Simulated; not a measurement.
# CaTl: the cost of one run

Method: DFT PBE, scalar-relativistic, plane waves, PAW.

## (1) The starting structure

It takes space group Pmmm (No. 47, orthorhombic). The conventional cell has a = 3.847 Å, b = 5.440 Å, c = 14.000 Å, α = 90.00°, β = 90.00°, γ = 90.00°. Ca (site symmetry mmm) has 4 Tl at 3.33 Å as nearest neighbours. Around Tl (site symmetry mmm) lie 4 Ca at 3.33 Å.

Structure file:

```
Ca Tl
1.0
     3.84700    0.00000    0.00000
     0.00000    5.44048    0.00000
     0.00000    0.00000   14.00000
Ca Tl
1 1
Cartesian
  1.9235 0.0000 7.0000
  0.0000 2.7202 7.0000
```

A structure generator made this guess: thin slice cut from a crystal along (101). 

Only a and b are periodic; c spans vacuum, so the box's volume, pressure and space group aren't properties of the sheet.

## (2) Probe: one point on a coarse mesh

input.yaml

```yaml
crystal:
  lattice:
    - [3.847, 0.0, 0.0]
    - [0.0, 5.440479, 0.0]
    - [0.0, 0.0, 14.0]
  atoms:
    - { symbol: Ca, position: [0.5, 0.0, 0.5] }
    - { symbol: Tl, position: [0.0, 0.5, 0.5] }
  periodic: [true, true, false]
basis:
  ecutwfc: 420
kpoints:
  mp_grid: { grid: [4, 4, 1] }
hamiltonian:
  xc: pbe
scf:
  occupations: { method: gaussian, width: 0.1 }
  lower_state_search: "off"
output:
  forces: true
  stress: true
  eigenvalues: true
```

Started as:

```bash
> dft run input.yaml --threads 1 --pin off --max-ram 2560MiB --backend cpu --events-out ev --progress --plain --runs-dir out
```

**Question.** How long does this run take on 1 thread of Intel Xeon at 2.70GHz, shared host, and how much memory does it need?

About 12 s, with a peak of 0.57 GiB.
